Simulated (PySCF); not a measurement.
**OsCl3 (quartet): changing the method**

Starting from one script, swap the method and compare what comes out for OsCl3 (quartet).

Method: method and basis as typed in the scripts; program: PySCF 2.14.0.

1 further run of the same task is left out (it didn't finish). Runs told in other sessions of the task aren't counted.

### 1 The starting structure

OsCl3 (quartet): 4 atoms, charge 0, spin multiplicity 4.

Bond lengths: Os1–Cl2 2.231 Å, Os1–Cl3 2.228 Å, Os1–Cl4 2.240 Å. Angles: Cl2–Os1–Cl3 96.0°, Cl2–Os1–Cl4 133.1°, Cl3–Os1–Cl4 130.9°.

### 2 The run that the others are compared with

Contents of input.py:

```python
from pyscf import gto, scf, mp

mol = gto.M(
    atom='Os -0.1251 0 0.0236; Cl 0.3817 0 2.1961; Cl 1.9794 0 -0.7064; Cl -2.0657 0 -1.0959',
    basis='sbkjc',
    ecp={'Os': 'sbkjc', 'Cl': 'sbkjc'},
    charge=0,
    spin=3,
    verbose=3,
)
mf = scf.UHF(mol)
mf.level_shift = 0.3
mf = mf.newton()
mf.kernel()
mp.MP2(mf).kernel()
mf.dip_moment()
print('orbital energies (hartree):', [e[max(0, n-3):n+3].round(4) for e, n in zip(mf.mo_energy, mol.nelec)])
```

Run with:

```
$ OMP_NUM_THREADS=1 python input.py
```

Output:

```text
WARN: HOMO 0.155855593077161 >= LUMO 0.11939191748889

converged SCF energy = -134.464012876071  <S^2> = 3.7980897  2S+1 = 4.023973
E(UMP2) = -134.728469720864  E_corr = -0.264456844793621
E(SCS-UMP2) = -134.70861316619  E_corr = -0.244600290119603
Dipole moment(X, Y, Z, Debye): -1.68810,  0.00000, -0.85424
orbital energies (hartree): [array([-0.4508, -0.4318, -0.3939, -0.1243,  0.0536,  0.0631]), array([-0.478 , -0.4728, -0.4489, -0.041 , -0.0078, -0.006 ])]
```

It took 4.2 s on 1 thread of Arm Neoverse N1, shared host; peak memory 0.15 GiB.

Base result: E(SCF) = -134.464013 Eh, E(MP2) − E(SCF) = -0.26446 Eh, ⟨S²⟩ = 3.798, μ = 1.89 D (of the SCF density).

No search for the lowest state was made; open d or f shells can end in a higher solution. The quartet is typed in the script; nothing here shows that it is the ground state.

### 3 RHF

Variant 1 changes SCF type: UHF → RHF.

input.py: that of step 2 with these lines changed.

```diff
@@ -10,3 +10,3 @@
 )
-mf = scf.UHF(mol)
+mf = scf.RHF(mol)
 mf.level_shift = 0.3
@@ -16,2 +16,2 @@
 mf.dip_moment()
-print('orbital energies (hartree):', [e[max(0, n-3):n+3].round(4) for e, n in zip(mf.mo_energy, mol.nelec)])
+print('orbital energies (hartree):', mf.mo_energy[..., max(0, mol.nelec[1]-3):mol.nelec[0]+3].round(4))
```

Run with:

```
$ OMP_NUM_THREADS=1 python input.py
```

Output:

```text
converged SCF energy = -134.458014193829

WARN: RMP2 method does not support ROHF method. ROHF object is converted to UHF object and UMP2 method is called.

E(UMP2) = -134.721935976464  E_corr = -0.263921782634348
E(SCS-UMP2) = -134.702013910611  E_corr = -0.243999716781475
Dipole moment(X, Y, Z, Debye): -1.51844, -0.00000, -0.76310
orbital energies (hartree): [-0.4986 -0.4979 -0.4689 -0.2782 -0.2517 -0.216  -0.0834  0.063   0.0635]
```

Wall time 3.9 s (1 thread of Arm Neoverse N1, shared host).

Result: E(SCF) = -134.458014 Eh (+0.1632 eV from the base), E(MP2) − E(SCF) = -0.26392 Eh, μ = 1.70 D (of the SCF density).

On these ROHF orbitals the MP2 class gives a UMP2 expression without the singles term, not ROMP2.

### 4 Population analysis

Variant 2 changes step after the SCF: mp2 → analyze.

input.py: that of step 2 with these lines changed.

```diff
@@ -1,2 +1,2 @@
-from pyscf import gto, scf, mp
+from pyscf import gto, scf
 
@@ -14,3 +14,3 @@
 mf.kernel()
-mp.MP2(mf).kernel()
+mf.mulliken_pop()
 mf.dip_moment()
```

Run with:

```
$ OMP_NUM_THREADS=1 python input.py
```

Output:

```text
converged SCF energy = -134.464012876071  <S^2> = 3.7980897  2S+1 = 4.023973
 ** Mulliken pop       alpha | beta **
pop of  0 Os 5s        1.00507 | 1.00760
pop of  0 Os 6s        0.40426 | 0.35186
pop of  0 Os 7s       -0.01616 | -0.00124
pop of  0 Os 8s        0.01447 | 0.01789
pop of  0 Os 5px       0.99664 | 0.97669
pop of  0 Os 5py       0.98689 | 0.97208
pop of  0 Os 5pz       0.99763 | 0.97173
pop of  0 Os 6px       0.22378 | 0.18659
pop of  0 Os 6py       0.06749 | 0.06229
pop of  0 Os 6pz       0.20391 | 0.14521
pop of  0 Os 7px      -0.01484 | -0.00932
pop of  0 Os 7py      -0.00370 | -0.00136
pop of  0 Os 7pz      -0.01295 | -0.00350
pop of  0 Os 8px       0.01613 | 0.03612
pop of  0 Os 8py       0.01589 | 0.03084
pop of  0 Os 8pz       0.01259 | 0.03934
pop of  0 Os 5dxy      0.32409 | 0.05730
pop of  0 Os 5dyz      0.65625 | 0.04431
pop of  0 Os 5dz^2     0.81756 | 0.27195
pop of  0 Os 5dxz      0.81588 | 0.13417
pop of  0 Os 5dx2-y2    0.78307 | 0.59910
pop of  0 Os 6dxy      0.13758 | 0.07534
pop of  0 Os 6dyz      0.16402 | 0.05920
pop of  0 Os 6dz^2     0.19067 | 0.16566
pop of  0 Os 6dxz      0.19426 | 0.15223
pop of  0 Os 6dx2-y2    0.18891 | 0.20627
pop of  0 Os 7dxy      0.00539 | 0.00623
pop of  0 Os 7dyz      0.00244 | 0.00526
pop of  0 Os 7dz^2     0.00573 | 0.01319
pop of  0 Os 7dxz      0.00751 | 0.01683
pop of  0 Os 7dx2-y2    0.00752 | 0.01222
pop of  1 Cl 3s        0.74979 | 0.74381
pop of  1 Cl 4s        0.20443 | 0.20032
pop of  1 Cl 3px       0.70125 | 0.63480
pop of  1 Cl 3py       0.64797 | 0.61549
pop of  1 Cl 3pz       0.64086 | 0.57576
pop of  1 Cl 4px       0.26506 | 0.25938
pop of  1 Cl 4py       0.27027 | 0.27124
pop of  1 Cl 4pz       0.16776 | 0.12873
pop of  2 Cl 3s        0.74999 | 0.74352
pop of  2 Cl 4s        0.20455 | 0.19979
pop of  2 Cl 3px       0.64009 | 0.57687
pop of  2 Cl 3py       0.65398 | 0.61322
pop of  2 Cl 3pz       0.70447 | 0.62870
pop of  2 Cl 4px       0.17514 | 0.14017
pop of  2 Cl 4py       0.27143 | 0.27145
pop of  2 Cl 4pz       0.25816 | 0.24634
pop of  3 Cl 3s        0.74737 | 0.74806
pop of  3 Cl 4s        0.20337 | 0.20957
pop of  3 Cl 3px       0.63746 | 0.62418
pop of  3 Cl 3py       0.55307 | 0.65152
pop of  3 Cl 3pz       0.68639 | 0.64845
pop of  3 Cl 4px       0.18095 | 0.16660
pop of  3 Cl 4py       0.24692 | 0.26559
pop of  3 Cl 4pz       0.24127 | 0.23435
In total            20.00000 | 17.00000
 ** Mulliken atomic charges   ( Nelec_alpha | Nelec_beta ) **
charge of  0Os =      0.19991  (     9.19800      6.60209 )
charge of  1Cl =     -0.07692  (     3.64739      3.42953 )
charge of  2Cl =     -0.07786  (     3.65781      3.42005 )
charge of  3Cl =     -0.04512  (     3.49679      3.54834 )
Dipole moment(X, Y, Z, Debye): -1.68810,  0.00000, -0.85424
orbital energies (hartree): [array([-0.4508, -0.4318, -0.3939, -0.1243,  0.0536,  0.0631]), array([-0.478 , -0.4728, -0.4489, -0.041 , -0.0078, -0.006 ])]
```

Run time: 3.8 s. Hardware: 1 thread of Arm Neoverse N1, shared host.

Result: E(SCF) = -134.464013 Eh (no change), ⟨S²⟩ = 3.798, μ = 1.89 D.

### 5 SCF alone

Variant 3 changes step after the SCF: mp2 → none.

input.py: that of step 2 with these lines changed.

```diff
@@ -1,2 +1,2 @@
-from pyscf import gto, scf, mp
+from pyscf import gto, scf
 
@@ -14,3 +14,2 @@
 mf.kernel()
-mp.MP2(mf).kernel()
 mf.dip_moment()
```

Run with:

```
$ OMP_NUM_THREADS=1 python input.py
```

Output:

```text
WARN: HOMO 0.155855593077161 >= LUMO 0.11939191748889

converged SCF energy = -134.464012876071  <S^2> = 3.7980897  2S+1 = 4.023973
Dipole moment(X, Y, Z, Debye): -1.68810,  0.00000, -0.85424
orbital energies (hartree): [array([-0.4508, -0.4318, -0.3939, -0.1243,  0.0536,  0.0631]), array([-0.478 , -0.4728, -0.4489, -0.041 , -0.0078, -0.006 ])]
```

Run time: 3.7 s. Hardware: 1 thread of Arm Neoverse N1, shared host.

This run: E(SCF) = -134.464013 Eh (no change), ⟨S²⟩ = 3.798, μ = 1.89 D.

### 6 All runs together

```
                run  E(SCF) (hartree)  from base (eV)  SCF dipole (D)              after the SCF
               base       -134.464013               0            1.89  MP2 correlation -7.196 eV
                RHF       -134.458014         +0.1632            1.70  MP2 correlation -7.182 eV
population analysis       -134.464013          0.0000            1.89                        n/a
          SCF alone       -134.464013          0.0000            1.89                        n/a
```

Wall time on 1 thread of Arm Neoverse N1, shared host, start-up included: base 4.2 s; RHF 3.9 s; population analysis 3.8 s; SCF alone 3.7 s.

